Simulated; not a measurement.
# SnTeO6: a trial structure relaxed, part 2 of 3

Aim: relax a trial structure of SnTeO6 and see where it ends.

DFT PBE, scalar-relativistic, plane waves, PAW.

**3. Rough relaxation on the coarse mesh**

input.yaml reads:

```yaml
crystal:
  lattice:
    - [5.46382899, 0.0, 0.0]
    - [-2.73191449, 4.73181471, 0.0]
    - [0.0, 0.0, 5.31940633]
  atoms:
    - { symbol: Sn, position: [0.33333333, 0.66666667, 0.5] }
    - { symbol: Te, position: [0.66666667, 0.33333333, 0.0] }
    - { symbol: O, position: [0.93255061, 0.4662753, 0.22294659] }
    - { symbol: O, position: [0.5337247, 0.4662753, 0.22294659] }
    - { symbol: O, position: [0.5337247, 0.06744939, 0.22294659] }
    - { symbol: O, position: [0.93255061, 0.4662753, 0.77705341] }
    - { symbol: O, position: [0.5337247, 0.4662753, 0.77705341] }
    - { symbol: O, position: [0.5337247, 0.06744939, 0.77705341] }
basis:
  ecutwfc: 420
kpoints:
  mp_grid: { grid: [6, 6, 4] }
hamiltonian:
  xc: pbe
scf:
  occupations: { method: gaussian, width: 0.1 }
  lower_state_search: "off"
output:
  forces: true
  stress: true
  eigenvalues: true
relax:
  adjacent_minimum: "off"
  f_tol: 0.04
  max_steps: 70
  cell: { stress_tol: 0.4 }
```

Launch:

```bash
$ dft run input.yaml --threads 1 --pin off --max-ram 2560MiB --backend cpu --events-out ev --progress --plain --runs-dir out
```

Log:

```text
Warning: RAYON_NUM_THREADS=1 ignored (pool sized by the plan → 1); use --threads N
Engine: dft, aarch64-unknown-linux-gnu
Pseudopotentials: kind: paw
Pseudopotential: Sn, paw, valence charge 14, recommended cutoff 420 eV (normal), Sn.paw
Pseudopotential: Te, paw, valence charge 16, recommended cutoff 420 eV (normal), Te.paw
Pseudopotential: O, paw, valence charge 6, recommended cutoff 420 eV (normal), O.paw
Functional definition: PBE
  parameter kappa = 0.804
  parameter beta = 0.06672455060314922
  exchange = pbe_x(kappa = kappa, mu = beta*pi^2/3)
  correlation = pbe_c(beta = beta)
Crystal: 8 atoms, lattice volume = 137.527 Å³
Basis set: ecut = 420 eV, 2651 PW (Γ), exchange–correlation on 80×80×72 points (8 copies of the dense FFT grid, shifted against one another)
Bands: 41, of which v1, the nominal top of the filled ones, is band 33 counted from 1 (32 counted from 0)
Symmetry: 12 space group operations
Space group: P-6m2 (ITA 187), of the structure as read, at distance tolerance 5.2e-5 Å
k-points: 21 of 144 (time reversal used)
Non-local potential: Sn, projectors of the file, l = 0: 2, l = 1: 2, l = 2: 2, l = 3: 2
Non-local potential: Te, projectors of the file, l = 0: 2, l = 1: 2, l = 2: 2, l = 3: 2
Non-local potential: O, projectors of the file, l = 0: 2, l = 1: 2, l = 2: 1
PAW form: soft (Blöchl's): semilocal exchange-correlation on the pseudo side does not see the compensation charge
PAW one-centre angular grid: Sn, 590 points (default); XC on 64 Gauss nodes
PAW one-centre angular grid: Te, 590 points (default); XC on 64 Gauss nodes
PAW one-centre angular grid: O, 110 points (default); XC on 64 Gauss nodes
Initial density: superposition of atomic densities (neutral atoms: chi_scale 0, normalization atom), corrected by the library's trained network
Initial wavefunctions: pseudopotential atomic-orbital guess
Functional: x = pbe(κ = 0.804, μ = 0.2195149727645171), c = pbe(β = 0.06672455060314922)
SCF iter   1: F=—  HF=-16389.782034 eV  |F-HF|=—  |Δ(HF+E_count)|=         —  Δρ=1.97e-2  dr2=1.83e-1  ethr=1.77e-3  ⟨swp⟩=6.1  Hψ=4193  notcnv=0  defer=9
preconditioner: auto → LDOS  [metal: Δε(μ)=0.009 eV  Ē_g=14.971 eV  σ=0.100 eV  W_gap=0.05  n_scr=28 (ndim 8)  ℏωp=23.7 eV  f_vac=0.270  D(μ)=7.15/eV (n_scr^D=70)  β→1.0]
SCF iter   2: F=—  HF=-16389.760295 eV  |F-HF|=—  |Δ(HF+E_count)|=   2.17e-2  Δρ=1.30e-2  dr2=6.55e-2  ethr=2.77e-4  ⟨swp⟩=2.2  Hψ=1632  notcnv=0  defer=32
SCF iter   3: F=—  HF=-16389.745426 eV  |F-HF|=—  |Δ(HF+E_count)|=   1.49e-2  Δρ=2.03e-3  dr2=2.04e-3  ethr=9.92e-5  ⟨swp⟩=2.1  Hψ=1260  notcnv=0  defer=32
SCF iter   4: F=—  HF=-16389.745470 eV  |F-HF|=—  |Δ(HF+E_count)|=   4.40e-5  Δρ=2.61e-4  dr2=6.64e-5  ethr=3.10e-6  ⟨swp⟩=2.4  Hψ=1417  notcnv=0  defer=32
SCF iter   5: F=—  HF=-16389.745336 eV  |F-HF|=—  |Δ(HF+E_count)|=   1.34e-4  Δρ=5.13e-5  dr2=2.10e-6  ethr=1.01e-7  ⟨swp⟩=2.2  Hψ=1381  notcnv=0  defer=32
SCF iter   6: F=—  HF=-16389.745337 eV  |F-HF|=—  |Δ(HF+E_count)|=   7.22e-7  Δρ=1.53e-5  dr2=2.71e-7  ethr=3.18e-9  ⟨swp⟩=2.0  Hψ=1539  notcnv=0  defer=32
SCF iter   7: F=-16389.745337 eV  HF=-16389.745337 eV  |F-HF|=5.30e-9  |Δ(HF+E_count)|=   7.31e-8  Δρ=3.03e-6  dr2=1.01e-8  ethr=1.52e-10  ⟨swp⟩=11.2  Hψ=3806  notcnv=0
SCF 1 converged in 7 iterations: F = -16389.745337 eV  dr2 = 1.01e-8
relax step   1: F+E_penalty+E_count = -16389.74533687 eV  Δ(F+E_penalty+E_count) = +0.000e0 eV  max|allowed force component| = 8.223e0 eV/Å  Δτ_max = 0.0000 Å  P = +27.796 GPa  Ω = 137.527 Å³  (7 SCF iters, dr2 threshold 1.00e-7 eV, accepted)
Crystal: 8 atoms, lattice volume = 126.648 Å³
Basis set: ecut = 420 eV, 2483 PW (Γ), exchange–correlation on 80×80×72 points (8 copies of the dense FFT grid, shifted against one another)
Initial density: handed on by an earlier stage of this run
Initial wavefunctions: those handed on with the density
iter 1 solved again at ethr=9.74e-4 eV; its pass at ethr=3.10e-3 eV (dr2=6.43e-1 eV) is discarded
SCF iter   1: F=—  HF=-16396.223762 eV  |F-HF|=—  |Δ(HF+E_count)|=         —  Δρ=3.11e-2  dr2=6.44e-1  ethr=9.74e-4  ⟨swp⟩=1.6  Hψ=4598  notcnv=0
preconditioner: auto → LDOS  [metal: Δε(μ)=0.012 eV  Ē_g=15.269 eV  σ=0.100 eV  W_gap=0.07  n_scr=26 (ndim 8)  ℏωp=24.7 eV  f_vac=0.236  D(μ)=5.07/eV (n_scr^D=40)  β→1.0]
SCF iter   2: F=—  HF=-16396.127582 eV  |F-HF|=—  |Δ(HF+E_count)|=   9.62e-2  Δρ=8.84e-3  dr2=1.14e-1  ethr=9.74e-4  ⟨swp⟩=3.8  Hψ=1827  notcnv=0
SCF iter   3: F=—  HF=-16396.099970 eV  |F-HF|=—  |Δ(HF+E_count)|=   2.76e-2  Δρ=2.58e-3  dr2=2.30e-2  ethr=1.73e-4  ⟨swp⟩=2.8  Hψ=1922  notcnv=0  defer=39
SCF iter   4: F=—  HF=-16396.092679 eV  |F-HF|=—  |Δ(HF+E_count)|=   7.29e-3  Δρ=8.51e-4  dr2=8.07e-4  ethr=3.49e-5  ⟨swp⟩=2.1  Hψ=1262  notcnv=0  defer=39
SCF iter   5: F=—  HF=-16396.092362 eV  |F-HF|=—  |Δ(HF+E_count)|=   3.17e-4  Δρ=1.18e-4  dr2=1.34e-5  ethr=1.22e-6  ⟨swp⟩=2.0  Hψ=1417  notcnv=0  defer=39
SCF iter   6: F=—  HF=-16396.092298 eV  |F-HF|=—  |Δ(HF+E_count)|=   6.41e-5  Δρ=3.06e-5  dr2=8.53e-7  ethr=2.03e-8  ⟨swp⟩=2.0  Hψ=1247  notcnv=0  defer=39
SCF iter   7: F=-16396.092299 eV  HF=-16396.092299 eV  |F-HF|=9.93e-9  |Δ(HF+E_count)|=   4.55e-7  Δρ=4.86e-6  dr2=1.31e-8  ethr=1.21e-9  ⟨swp⟩=11.5  Hψ=4355  notcnv=0
SCF 2 converged in 7 iterations: F = -16396.092299 eV  dr2 = 1.31e-8
relax step   2: F+E_penalty+E_count = -16396.09229852 eV  Δ(F+E_penalty+E_count) = -6.347e0 eV  max|allowed force component| = 2.979e0 eV/Å  Δτ_max = 0.1882 Å  P = +4.784 GPa  Ω = 126.648 Å³  energy of the carried Pulay correction = +3.802e-2 eV  (7 SCF iters, dr2 threshold 8.00e-7 eV, accepted)
Crystal: 8 atoms, lattice volume = 116.354 Å³
Basis set: ecut = 420 eV, 2267 PW (Γ), exchange–correlation on 80×80×72 points (8 copies of the dense FFT grid, shifted against one another)
iter 1 solved again at ethr=7.56e-4 eV; its pass at ethr=3.10e-3 eV (dr2=4.99e-1 eV) is discarded
SCF iter   1: F=—  HF=-16396.923066 eV  |F-HF|=—  |Δ(HF+E_count)|=         —  Δρ=2.46e-2  dr2=4.97e-1  ethr=7.56e-4  ⟨swp⟩=1.7  Hψ=4331  notcnv=0
preconditioner: auto → LDOS  [metal: Δε(μ)=0.058 eV  Ē_g=15.988 eV  σ=0.100 eV  W_gap=0.29  n_scr=26 (ndim 8)  ℏωp=25.8 eV  f_vac=0.213  D(μ)=4.52/eV (n_scr^D=28)  β→1.0]
SCF iter   2: F=—  HF=-16396.902689 eV  |F-HF|=—  |Δ(HF+E_count)|=   2.04e-2  Δρ=1.43e-2  dr2=3.27e-1  ethr=7.52e-4  ⟨swp⟩=4.5  Hψ=1798  notcnv=0
SCF iter   3: F=—  HF=-16396.798620 eV  |F-HF|=—  |Δ(HF+E_count)|=   1.04e-1  Δρ=1.99e-3  dr2=2.52e-3  ethr=4.96e-4  ⟨swp⟩=3.3  Hψ=1528  notcnv=0  defer=2
SCF iter   4: F=—  HF=-16396.798388 eV  |F-HF|=—  |Δ(HF+E_count)|=   2.32e-4  Δρ=3.95e-4  dr2=7.74e-5  ethr=3.82e-6  ⟨swp⟩=2.0  Hψ=1532  notcnv=0  defer=3
SCF iter   5: F=—  HF=-16396.798368 eV  |F-HF|=—  |Δ(HF+E_count)|=   2.01e-5  Δρ=8.05e-5  dr2=4.46e-6  ethr=1.17e-7  ⟨swp⟩=2.0  Hψ=1539  notcnv=0  defer=3
SCF iter   6: F=-16396.798371 eV  HF=-16396.798371 eV  |F-HF|=7.96e-8  |Δ(HF+E_count)|=   2.91e-6  Δρ=2.42e-5  dr2=3.24e-7  ethr=1.21e-9  ⟨swp⟩=9.9  Hψ=4175  notcnv=0
SCF 3 converged in 6 iterations: F = -16396.798371 eV  dr2 = 3.24e-7
relax step   3: F+E_penalty+E_count = -16396.79837077 eV  Δ(F+E_penalty+E_count) = -7.061e-1 eV  max|allowed force component| = 5.803e-1 eV/Å  Δτ_max = 0.1232 Å  P = +10.904 GPa  Ω = 116.354 Å³  energy of the carried Pulay correction = +7.701e-2 eV  (6 SCF iters, dr2 threshold 8.00e-7 eV, accepted)
Crystal: 8 atoms, lattice volume = 122.438 Å³
Basis set: ecut = 420 eV, 2375 PW (Γ), exchange–correlation on 80×80×72 points (8 copies of the dense FFT grid, shifted against one another)
iter 1 solved again at ethr=1.46e-4 eV; its pass at ethr=3.10e-3 eV (dr2=9.66e-2 eV) is discarded
SCF iter   1: F=—  HF=-16397.116700 eV  |F-HF|=—  |Δ(HF+E_count)|=         —  Δρ=9.57e-3  dr2=9.47e-2  ethr=1.46e-4  ⟨swp⟩=2.0  Hψ=4168  notcnv=0
preconditioner: auto → LDOS  [metal: Δε(μ)=0.023 eV  Ē_g=15.398 eV  σ=0.100 eV  W_gap=0.13  n_scr=26 (ndim 8)  ℏωp=25.1 eV  f_vac=0.243  D(μ)=6.51/eV (n_scr^D=70)  β→1.0]
SCF iter   2: F=—  HF=-16397.095357 eV  |F-HF|=—  |Δ(HF+E_count)|=   2.13e-2  Δρ=5.34e-3  dr2=2.74e-2  ethr=1.43e-4  ⟨swp⟩=2.8  Hψ=1635  notcnv=0
SCF iter   3: F=—  HF=-16397.090128 eV  |F-HF|=—  |Δ(HF+E_count)|=   5.23e-3  Δρ=9.42e-4  dr2=1.35e-3  ethr=4.14e-5  ⟨swp⟩=2.4  Hψ=1617  notcnv=0
SCF iter   4: F=—  HF=-16397.089857 eV  |F-HF|=—  |Δ(HF+E_count)|=   2.71e-4  Δρ=2.84e-4  dr2=6.31e-5  ethr=2.05e-6  ⟨swp⟩=2.0  Hψ=1484  notcnv=0
SCF iter   5: F=—  HF=-16397.089826 eV  |F-HF|=—  |Δ(HF+E_count)|=   3.08e-5  Δρ=7.10e-5  dr2=3.00e-6  ethr=9.56e-8  ⟨swp⟩=2.0  Hψ=1555  notcnv=0
SCF iter   6: F=-16397.089829 eV  HF=-16397.089829 eV  |F-HF|=1.53e-8  |Δ(HF+E_count)|=   2.89e-6  Δρ=9.89e-6  dr2=8.39e-8  ethr=1.21e-9  ⟨swp⟩=8.5  Hψ=4173  notcnv=0
SCF 4 converged in 6 iterations: F = -16397.089829 eV  dr2 = 8.39e-8
relax step   4: F+E_penalty+E_count = -16397.08982933 eV  Δ(F+E_penalty+E_count) = -2.915e-1 eV  max|allowed force component| = 9.021e-2 eV/Å  Δτ_max = 0.0178 Å  P = +4.630 GPa  Ω = 122.438 Å³  energy of the carried Pulay correction = +5.359e-2 eV  (6 SCF iters, dr2 threshold 8.00e-7 eV, accepted)
Crystal: 8 atoms, lattice volume = 126.688 Å³
Basis set: ecut = 420 eV, 2459 PW (Γ), exchange–correlation on 80×80×72 points (8 copies of the dense FFT grid, shifted against one another)
iter 1 solved again at ethr=5.29e-5 eV; its pass at ethr=3.10e-3 eV (dr2=3.49e-2 eV) is discarded
SCF iter   1: F=—  HF=-16397.147145 eV  |F-HF|=—  |Δ(HF+E_count)|=         —  Δρ=5.82e-3  dr2=3.40e-2  ethr=5.29e-5  ⟨swp⟩=1.7  Hψ=4063  notcnv=0
preconditioner: auto → LDOS  [metal: Δε(μ)=0.011 eV  Ē_g=15.166 eV  σ=0.100 eV  W_gap=0.06  n_scr=26 (ndim 8)  ℏωp=24.7 eV  f_vac=0.246  D(μ)=7.47/eV (n_scr^D=70)  β→1.0]
SCF iter   2: F=—  HF=-16397.137670 eV  |F-HF|=—  |Δ(HF+E_count)|=   9.48e-3  Δρ=3.24e-3  dr2=6.76e-3  ethr=5.15e-5  ⟨swp⟩=2.0  Hψ=1615  notcnv=0
SCF iter   3: F=—  HF=-16397.136856 eV  |F-HF|=—  |Δ(HF+E_count)|=   8.14e-4  Δρ=5.54e-4  dr2=4.19e-4  ethr=1.02e-5  ⟨swp⟩=2.0  Hψ=1589  notcnv=0
SCF iter   4: F=—  HF=-16397.136752 eV  |F-HF|=—  |Δ(HF+E_count)|=   1.04e-4  Δρ=1.81e-4  dr2=3.38e-5  ethr=6.35e-7  ⟨swp⟩=2.0  Hψ=1515  notcnv=0
SCF iter   5: F=—  HF=-16397.136751 eV  |F-HF|=—  |Δ(HF+E_count)|=   5.03e-7  Δρ=5.29e-5  dr2=2.00e-6  ethr=5.13e-8  ⟨swp⟩=2.0  Hψ=1552  notcnv=0
SCF iter   6: F=-16397.136753 eV  HF=-16397.136753 eV  |F-HF|=7.61e-9  |Δ(HF+E_count)|=   1.46e-6  Δρ=7.95e-6  dr2=5.59e-8  ethr=1.21e-9  ⟨swp⟩=7.9  Hψ=3959  notcnv=0
SCF 5 converged in 6 iterations: F = -16397.136753 eV  dr2 = 5.59e-8
relax step   5: F+E_penalty+E_count = -16397.13675288 eV  Δ(F+E_penalty+E_count) = -4.692e-2 eV  max|allowed force component| = 5.741e-2 eV/Å  Δτ_max = 0.0064 Å  P = +0.206 GPa  Ω = 126.688 Å³  energy of the carried Pulay correction = +3.788e-2 eV  (6 SCF iters, dr2 threshold 8.00e-7 eV, accepted)
Crystal: 8 atoms, lattice volume = 126.773 Å³
iter 1 solved again at ethr=6.28e-7 eV; its pass at ethr=3.10e-3 eV (dr2=4.14e-4 eV) is discarded
SCF iter   1: F=—  HF=-16397.138409 eV  |F-HF|=—  |Δ(HF+E_count)|=         —  Δρ=9.70e-4  dr2=3.45e-4  ethr=6.28e-7  ⟨swp⟩=3.1  Hψ=4314  notcnv=0
preconditioner: auto → LDOS  [metal: Δε(μ)=0.036 eV  Ē_g=15.213 eV  σ=0.100 eV  W_gap=0.20  n_scr=26 (ndim 8)  ℏωp=24.7 eV  f_vac=0.242  D(μ)=7.30/eV (n_scr^D=70)  β→1.0]
SCF iter   2: F=—  HF=-16397.138330 eV  |F-HF|=—  |Δ(HF+E_count)|=   7.92e-5  Δρ=3.00e-4  dr2=5.62e-5  ethr=5.23e-7  ⟨swp⟩=2.1  Hψ=1265  notcnv=0
SCF iter   3: F=—  HF=-16397.138319 eV  |F-HF|=—  |Δ(HF+E_count)|=   1.04e-5  Δρ=5.31e-5  dr2=3.26e-6  ethr=8.51e-8  ⟨swp⟩=2.0  Hψ=1248  notcnv=0
SCF iter   4: F=-16397.138319 eV  HF=-16397.138319 eV  |F-HF|=4.08e-8  |Δ(HF+E_count)|=   6.05e-7  Δρ=1.52e-5  dr2=2.09e-7  ethr=7.25e-10  ⟨swp⟩=8.1  Hψ=4163  notcnv=0
SCF 6 converged in 4 iterations: F = -16397.138319 eV  dr2 = 2.09e-7
relax step   6: F+E_penalty+E_count = -16397.13831882 eV  Δ(F+E_penalty+E_count) = -1.566e-3 eV  max|allowed force component| = 3.078e-2 eV/Å  Δτ_max = 0.0064 Å  P = +0.050 GPa  Ω = 126.773 Å³  energy of the carried Pulay correction = +3.757e-2 eV  (4 SCF iters, dr2 threshold 4.78e-7 eV, accepted)
Initial wavefunctions: pseudopotential atomic-orbital guess (no wavefunctions were taken with the density)
iter 1 solved again at ethr=8.75e-8 eV; its pass at ethr=3.10e-3 eV (dr2=5.77e-5 eV) is discarded
SCF iter   1: F=—  HF=-16397.122535 eV  |F-HF|=—  |Δ(HF+E_count)|=         —  Δρ=4.01e-4  dr2=2.38e-5  ethr=8.75e-8  ⟨swp⟩=3.2  Hψ=6404  notcnv=0
preconditioner: auto → LDOS  [metal: Δε(μ)=0.036 eV  Ē_g=15.214 eV  σ=0.100 eV  W_gap=0.20  n_scr=26 (ndim 8)  ℏωp=24.7 eV  f_vac=0.242  D(μ)=7.31/eV (n_scr^D=70)  β→1.0]
SCF iter   2: F=—  HF=-16397.122816 eV  |F-HF|=—  |Δ(HF+E_count)|=   2.80e-4  Δρ=1.23e-4  dr2=1.13e-5  ethr=3.60e-8  ⟨swp⟩=2.3  Hψ=1422  notcnv=0
SCF iter   3: F=—  HF=-16397.122814 eV  |F-HF|=—  |Δ(HF+E_count)|=   1.26e-6  Δρ=3.05e-5  dr2=4.55e-7  ethr=1.71e-8  ⟨swp⟩=2.0  Hψ=1305  notcnv=0
SCF iter   4: F=—  HF=-16397.122820 eV  |F-HF|=—  |Δ(HF+E_count)|=   5.30e-6  Δρ=7.58e-6  dr2=3.83e-8  ethr=6.90e-10  ⟨swp⟩=2.0  Hψ=1533  notcnv=0
SCF iter   5: F=-16397.122820 eV  HF=-16397.122820 eV  |F-HF|=3.06e-10  |Δ(HF+E_count)|=   1.35e-8  Δρ=2.33e-6  dr2=3.96e-9  ethr=7.76e-12  ⟨swp⟩=7.5  Hψ=3962  notcnv=0
SCF 7 converged in 5 iterations: F = -16397.122820 eV  dr2 = 3.96e-9
relax step   7: F+E_penalty+E_count = -16397.12281961 eV  Δ(F+E_penalty+E_count) = +1.550e-2 eV  max|allowed force component| = 2.999e-2 eV/Å  Δτ_max = 0.0000 Å  P = -0.120 GPa  Ω = 126.773 Å³  stress off target by 2.57e-1 GPa  SCF on the basis re-selected at this cell (its energy is not comparable with the rows above)  (5 SCF iters)
basis re-selected at this cell: Δ(F+E_penalty+E_count) = +1.550e-2 eV, ΔP = -0.170 GPa vs the last step (what re-selecting the basis moved, of the pressure what is left beyond the Pulay correction that the steps carried, after the strain that the cell walked since its last selection, with what the two solves' SCF thresholds leave and, on support functions, any second-order correction that the steps lacked; it is no measure of the basis error at this ecutwfc). This SCF's stress stands 2.57e-1 GPa from its target on what of the cell is left free (relax.cell.stress_tol is 4.00e-1 GPa) and its largest allowed force component is 3.00e-2 eV/Å (relax.f_tol is 4.00e-2 eV/Å): within both
SCF converged after 5 iterations
Free energy (F): -16397.122820 eV
Harris-Foulkes:  -16397.122820 eV  (|F-HF|=3.06e-10)
Internal energy: -16397.086239 eV  (E = F + TS)
E sigma→0 (E₀):  -16397.104529 eV
Entropy (-TS):   -0.036581 eV (-4.573 meV/atom)
Fermi energy:    4.301559 eV
--- Per-component energies (eV) ---
  E_band       = -632.557532
  E_kinetic    = 1414.196526
  E_local      = -6118.757321  (includes V_loc(G=0)·N_el)
  E_nonlocal   = -47.364467
  E_hartree    = 2923.825900
  E_xc         = -939.028706
  E_vxc        = -752.737918  (∫ρ·V_xc dr)
  E_paw        = -9764.002378  (= ΣΔE_a)
  E_vpaw       = -975.557194  (= ΣTr[D̂ρ^β])
  E_aug_tail   = 0.014430  (compensation charges beyond the density's cutoff)
  E_ewald      = -3865.970223
  E_smearing   = -0.036581  (= −TS)
  E_closure    = -0.000000  (closes the sum)
  Σ components = -16397.122820   (vs F -16397.122820, Δ=0.00e0)
--- Forces (eV/Å), atoms counted from 1 ---
  atom   1  Sn     0.00000000    -0.00000000    -0.00000000
  atom   2  Te     0.00000000    -0.00000000    -0.00000000
  atom   3  O     -0.01582861    -0.00913865    -0.02998713
  atom   4  O      0.01582861    -0.00913865    -0.02998713
  atom   5  O      0.00000000     0.01827730    -0.02998713
  atom   6  O     -0.01582861    -0.00913865     0.02998713
  atom   7  O      0.01582861    -0.00913865     0.02998713
  atom   8  O      0.00000000     0.01827730     0.02998713
  max |Σ_I F_I| component: 4.51e-17 eV/Å
--- Stress (GPa, compression-positive) ---
       -0.051911       0.000000       0.000000
        0.000000      -0.051911      -0.000000
        0.000000      -0.000000      -0.256671
  P = ⅓ Tr σ = -0.1202 GPa (-1.202 kbar)
--- Band table (eV; the first three rows and the last of 21) ---
  k-point 0: bands = ["-34.0873", "-34.0873", "-34.0679", "-34.0679", "-33.9788", "-16.7615", "-16.7615", "-16.6569", "-16.6569", "-16.3804", "-15.7269", "-13.3685", "-13.3685", "-13.2492", "-11.5394", "-11.5394", "-7.6322", "-2.4176", "-2.4176", "-2.3750", "0.0722", "1.0769", "1.0769", "1.9671", "1.9671", "2.7354", "2.9381", "2.9381", "3.0243", "3.0243", "3.3244", "4.1759", "4.2148", "4.9507", "4.9507", "9.5126", "9.5126", "10.4861", "11.4422", "11.4941", "14.7495"]
  k-point 1: bands = ["-34.0872", "-34.0872", "-34.0679", "-34.0679", "-33.9787", "-16.7810", "-16.7810", "-16.6451", "-16.6451", "-16.3764", "-15.5572", "-13.6264", "-13.1599", "-13.1599", "-11.8463", "-11.8463", "-6.9908", "-3.2857", "-1.8185", "-1.8185", "0.4913", "1.2786", "1.2786", "1.3827", "1.3827", "2.7919", "2.7919", "2.8377", "3.0783", "3.0783", "3.4376", "4.0800", "4.3820", "4.3820", "4.5534", "9.0752", "10.3916", "10.3916", "10.9760", "13.4305", "14.2240"]
  k-point 2: bands = ["-34.0873", "-34.0873", "-34.0680", "-34.0680", "-33.9786", "-16.7975", "-16.7975", "-16.6361", "-16.6361", "-16.3730", "-15.3131", "-14.0530", "-12.7659", "-12.7659", "-12.3329", "-12.3329", "-6.0282", "-4.4340", "-0.7435", "-0.7435", "0.1718", "0.1718", "1.3824", "1.9066", "1.9257", "1.9257", "2.2681", "2.2681", "3.3945", "3.3945", "3.6565", "3.7076", "3.7076", "3.8381", "6.2298", "7.0433", "11.5603", "11.5603", "12.0480", "12.4315", "13.2983"]
  k-point 20: bands = ["-34.0872", "-34.0872", "-34.0680", "-34.0680", "-33.9786", "-16.8994", "-16.8006", "-16.6567", "-16.6338", "-16.3727", "-14.7762", "-13.4688", "-13.3522", "-13.2218", "-12.7691", "-12.3473", "-4.8630", "-2.4715", "-2.0716", "-1.9939", "-0.6456", "0.3971", "1.9559", "2.0231", "2.0660", "2.0826", "2.1849", "2.4821", "2.5241", "3.0307", "3.0518", "3.1225", "3.2496", "3.4581", "7.8157", "9.1720", "11.1498", "11.3041", "12.1402", "12.2349", "14.3620"]
--- Relaxed structure (6 steps of the walk, 6 accepted, 1 SCFs on fresh bases) ---
  F+E_penalty+E_count = -16397.12281961 eV   max|allowed force component| = 2.999e-2 eV/Å   (the final SCF, on the basis selected at the relaxed cell)
  cell:  # Å, volume = 126.7727 Å³
    - [5.508013663531057, -2.910095928157921e-9, -8.57750270755992e-18]
    - [-2.7540068292453115, 4.770079758464737, 4.28875134985529e-18]
    - [-8.35077786448855e-18, 5.094213282531541e-33, 4.825086848453393]
  atoms:
    - { symbol: Sn, position: [0.3333333333333333, 0.6666666666666665, 0.5] }
    - { symbol: Te, position: [0.6666666666666665, 0.3333333333333333, -6.114604366868452e-20] }
    - { symbol: O, position: [0.9885611908466243, 0.4942805954233121, 0.24465938253903105] }
    - { symbol: O, position: [0.5057194045766878, 0.494280595423312, 0.24465938253903105] }
    - { symbol: O, position: [0.5057194045766878, 0.011438809153375881, 0.24465938253903105] }
    - { symbol: O, position: [0.9885611908466243, 0.4942805954233121, 0.755340617460969] }
    - { symbol: O, position: [0.5057194045766877, 0.49428059542331193, 0.755340617460969] }
    - { symbol: O, position: [0.5057194045766878, 0.011438809153375886, 0.755340617460969] }
```

Run time: 89 s. Hardware: 1 thread of Arm Neoverse V1, shared host; peak memory 0.41 GiB.

Relaxation path:

```
step  E - E(step 1) (eV/cell)  largest force component (eV/Å)  pressure (GPa)  volume (Å³)
   1                   0.0000                          8.2230           27.80       137.53
   2                  -6.3470                          2.9791            4.78       126.65
   3                  -7.0530                          0.5803           10.90       116.35
   4                  -7.3445                          0.0902            4.63       122.44
   5                  -7.3914                          0.0574            0.21       126.69
   6                  -7.3930                          0.0308            0.05       126.77
   7                  -7.3775                          0.0300           -0.12       126.77
```

Step 1 is the start. Step 7 repeats the geometry before it on a plane-wave basis chosen anew for that cell, so its energy need not be comparable with the rows above.

|  | before | after | change |
| --- | --- | --- | --- |
| a (Å) | 5.464 | 5.508 | +0.8 % |
| b (Å) | 5.464 | 5.508 | +0.8 % |
| c (Å) | 5.319 | 4.825 | -9.3 % |
| volume (Å³/atom) | 17.19 | 15.85 | -7.8 % |
| shortest distance (Å) | 1.729 | 1.937 | +12.0 % |
| space group (0.01 Å) | P-6m2 | P-6m2 | same |

Forces and stress were held to the start's 12 operations: a distortion of lower symmetry was not tested.

(Continued in part 3 of 3.)
